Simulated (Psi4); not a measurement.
**B3LYP/6-31G(d) (Cartesian functions) run of SiPH5O2 (SMILES O[SiH2]OP)**

Aim: the vertical singlet–triplet gap of SiPH5O2 at B3LYP/6-31G* (Cartesian functions), from 2 runs. 

The calculation is run with Psi4 1.11.

## (1) The molecule

The species is SiPH5O2 (9 atoms), meant as a singlet with charge 0. SMILES: `O[SiH2]OP`. The coordinates come from a PBE0-D4/def2-TZVP relaxation. This is one conformer, not always the lowest.

Bond lengths: O1–Si2 1.637 Å, Si2–O3 1.648 Å, O3–P4 1.646 Å, O1–H5 0.958 Å, Si2–H6 1.486 Å, Si2–H7 1.473 Å, P4–H8 1.424 Å, P4–H9 1.424 Å. Some angles: O1–Si2–O3 112.6°, Si2–O3–P4 125.8°, O1–Si2–H6 109.8°, O1–Si2–H7 106.9°, O3–Si2–H6 108.4°, O3–Si2–H7 105.8°, Si2–O1–H5 118.2°, O3–P4–H8 98.7°, O3–P4–H9 98.7°, H6–Si2–H7 113.3°.

## (2) The energy at B3LYP/6-31G(d) (Cartesian functions)

Input file h5o2psi.dat:

```
memory 2200 mb

molecule {
  O
  Si 1 1.637187
  O 2 1.647601 1 112.63239
  P 3 1.646087 2 125.81202 1 -64.77696
  H 1 0.958039 2 118.15097 3 82.24499
  H 2 1.486075 1 109.79207 5 -38.67617
  H 2 1.473489 6 113.28507 3 -117.13562
  H 4 1.423741 3 98.68026 2 -134.00822
  H 4 1.423658 8 92.17492 3 99.1196
  units angstrom
  symmetry c1
  no_reorient
  no_com
}

set {
  basis                6-31G*
  puream               false
  e_convergence        1e-09
  d_convergence        1e-08
  scf_type             pk
  dft_radial_points    99
  dft_spherical_points 590
}

e_tot, wfn = energy('b3lyp', return_wfn=True)
oeprop(wfn, 'DIPOLE', 'MAYER_INDICES', 'QUADRUPOLE', title='B3LYP')
```

Launch:

```bash
$ psi4 -n 1 h5o2psi.dat h5o2psi.out
```

h5o2psi.out:

```text
[...]
  Running in c1 symmetry.
[...]
  Nuclear repulsion =  233.152825446956626
[...]
  Multiplicity = 1
[...]
  Nalpha       = 25
  Nbeta        = 25
[...]
    Number of basis functions: 78
[...]
   @RKS iter   1:  -784.07529547609806   -2.02410e-01   1.11813e-02 DIIS/ADIIS
[...]
   @RKS iter  11:  -784.36632369535857   -9.20863e-12   7.71725e-09 DIIS
[...]
    Orbital Energies [Eh]
    ---------------------
    Doubly Occupied:
       1A    -77.122730     2A    -66.173366     3A    -19.159937
       4A    -19.157693     5A     -6.590516     6A     -5.317309
       7A     -4.754867     8A     -4.751468     9A     -4.747340
      10A     -3.677473    11A     -3.676182    12A     -3.674723
      13A     -1.023076    14A     -1.004243    15A     -0.651634
      16A     -0.564437    17A     -0.488470    18A     -0.448038
      19A     -0.430255    20A     -0.408005    21A     -0.372576
      22A     -0.347302    23A     -0.324955    24A     -0.309882
      25A     -0.255337
[...]
  @RKS Final Energy:  -784.36632369535857
   => Energetics <=
    Nuclear Repulsion Energy =            233.1528254469566264
    One-Electron Energy =               -1547.6970900682749743
    Two-Electron Energy =                 581.2822554097359671
    DFT Exchange-Correlation Energy =     -51.1043144837762924
    Empirical Dispersion Energy =           0.0000000000000000
    VV10 Nonlocal Energy =                  0.0000000000000000
    Total Energy =                       -784.3663236953585738
[...]
 Multipole Moments:
 ------------------------------------------------------------------------------------
     Multipole            Electronic (a.u.)      Nuclear  (a.u.)        Total (a.u.)
 ------------------------------------------------------------------------------------
 L = 1.  Multiply by 2.5417464519 to convert [e a0] to [Debye]
 Dipole X            :         -0.9712723            0.3777569           -0.5935155
 Dipole Y            :         -1.7177633            1.5743996           -0.1433637
 Dipole Z            :         -0.3621340            0.3051237           -0.0570103
 Magnitude           :                                                    0.6132405
 L = 2.  Multiply by 1.3450342976 to convert [e a0^2] to [Debye ang]
 Quadrupole XX       :        -98.2160728           67.7313210          -30.4847518
 Quadrupole XY       :       -106.0841098          105.6316207           -0.4524891
[...]
```

Run time: 12 s. Hardware: 1 thread of Intel Xeon 6975P-C (Granite Rapids), shared host; peak memory 1.2 GiB.

## (3) The triplet: energy and forces at UB3LYP/6-31G(d) (Cartesian functions)

Input file input.json:

```json
{
 "schema_name": "qcschema_input",
 "schema_version": 1,
 "molecule": {
  "schema_name": "qcschema_molecule",
  "schema_version": 2,
  "symbols": ["O", "Si", "O", "P", "H", "H", "H", "H", "H"],
  "geometry": [-0.58184667, 2.1624136, -3.10463105, 1.54522905, 1.06202608, -1.14592992, 0.57145318, -1.4703959, 0.38134673, -1.78049995, -1.57773234, 2.4143141, -1.88726948, 3.22557352, -2.43888054, 2.2121134, 3.03357735, 0.73944983, 3.71236697, 0.23338118, -2.6854898, -0.57806722, -3.00636529, 4.35128337, -3.04623851, -3.74978355, 1.45622295],
  "molecular_charge": 0,
  "molecular_multiplicity": 3,
  "fix_symmetry": "c1",
  "fix_com": true,
  "fix_orientation": true
 },
 "driver": "gradient",
 "model": {
  "method": "b3lyp",
  "basis": "6-31G*"
 },
 "keywords": {
  "reference": "uks",
  "puream": false,
  "e_convergence": 1e-09,
  "d_convergence": 1e-08,
  "scf_type": "pk",
  "dft_radial_points": 99,
  "dft_spherical_points": 590,
  "maxiter": 100,
  "scf_properties": ["DIPOLE", "LOWDIN_CHARGES", "MULLIKEN_CHARGES"]
 }
}
```

Launch:

```bash
$ psi4 --qcschema input.json -n 1 --memory 2200MB
```

stdout, shortened:

```text
[...]
  Running in c1 symmetry.
[...]
  Nuclear repulsion =  233.152845786720434
[...]
  Multiplicity = 3
[...]
  Nalpha       = 26
  Nbeta        = 24
[...]
    Number of basis functions: 78
[...]
   @UKS iter   1:  -783.85534505307123    1.75416e-02   1.17356e-02 DIIS/ADIIS
[...]
   @UKS iter  16:  -784.19386454300559   -6.93490e-12   5.85924e-09 DIIS
[...]
   @S^2 Observed:                2.003036323E+00
[...]
  @UKS Final Energy:  -784.19386454300559
   => Energetics <=
    Nuclear Repulsion Energy =            233.1528457867204338
    One-Electron Energy =               -1547.0154135716936707
    Two-Electron Energy =                 580.7453156879482776
    DFT Exchange-Correlation Energy =     -51.0766124459807145
    Empirical Dispersion Energy =           0.0000000000000000
    VV10 Nonlocal Energy =                  0.0000000000000000
    Total Energy =                       -784.1938645430055885
[...]
 Multipole Moments:
[...]
  Mulliken Charges: (a.u.)
   Center  Symbol    Alpha    Beta     Spin     Total
       1     O     4.34681  4.33774  0.00907 -0.68455
       2    SI     6.63806  6.59716  0.04091  0.76478
       3     O     4.34631  4.11622  0.23009 -0.46253
       4     P     8.27410  6.65849  1.61561  0.06741
       5     H     0.29538  0.29008  0.00530  0.41454
       6     H     0.55591  0.55322  0.00269 -0.10913
       7     H     0.54020  0.53839  0.00181 -0.07860
       8     H     0.49931  0.45693  0.04237  0.04376
       9     H     0.50391  0.45177  0.05214  0.04432
   Total alpha = 26.00000, Total beta = 24.00000, Total charge = -0.00000
[...]
  -Total Gradient:
     Atom            X                  Y                   Z
    ------   -----------------  -----------------  -----------------
       1        0.001321399274    -0.000769017887     0.014426311934
       2       -0.015358397657    -0.016117675116     0.006707777704
       3       -0.026596789750     0.015173710864     0.018416637668
       4        0.038533537066     0.038994915632    -0.045776975504
       5        0.005824626189    -0.004578706694    -0.003586545857
       6       -0.002435358664    -0.000502421745     0.000680893953
       7       -0.001104822991    -0.000708071068    -0.000202793180
       8       -0.008606964539    -0.018360692019    -0.006075641254
       9        0.008429874154    -0.013119124741     0.015379909857
[...]
```

Run time: 30 s. Hardware: 1 thread of Intel Xeon 6975P-C (Granite Rapids), shared host; peak memory 1.2 GiB.

## (4) Summary of results

Level: B3LYP/6-31G* (Cartesian functions).

| quantity | value |
| --- | --- |
| singlet: total energy | -784.36632 Eh |
| singlet: dipole moment | 1.56 D |
| singlet: HOMO energy | -6.95 eV |
| singlet: LUMO energy | -0.18 eV |
| singlet: HOMO–LUMO gap | 6.77 eV |
| triplet: total energy | -784.19386 Eh |
| triplet: dipole moment | 1.47 D |
| triplet: HOMO energy (highest over α and β) | -2.52 eV |
| triplet: ⟨S²⟩ | 2.003 |
| triplet: largest force on an atom | 3.673 eV/Å |
| vertical energy of the triplet above the singlet | 4.693 eV |

At this shape the triplet lies 4.69 eV (453 kJ/mol) above the singlet. Mulliken charges (triplet) run from -0.68 on O1 to +0.76 on Si2; they depend strongly on the basis.
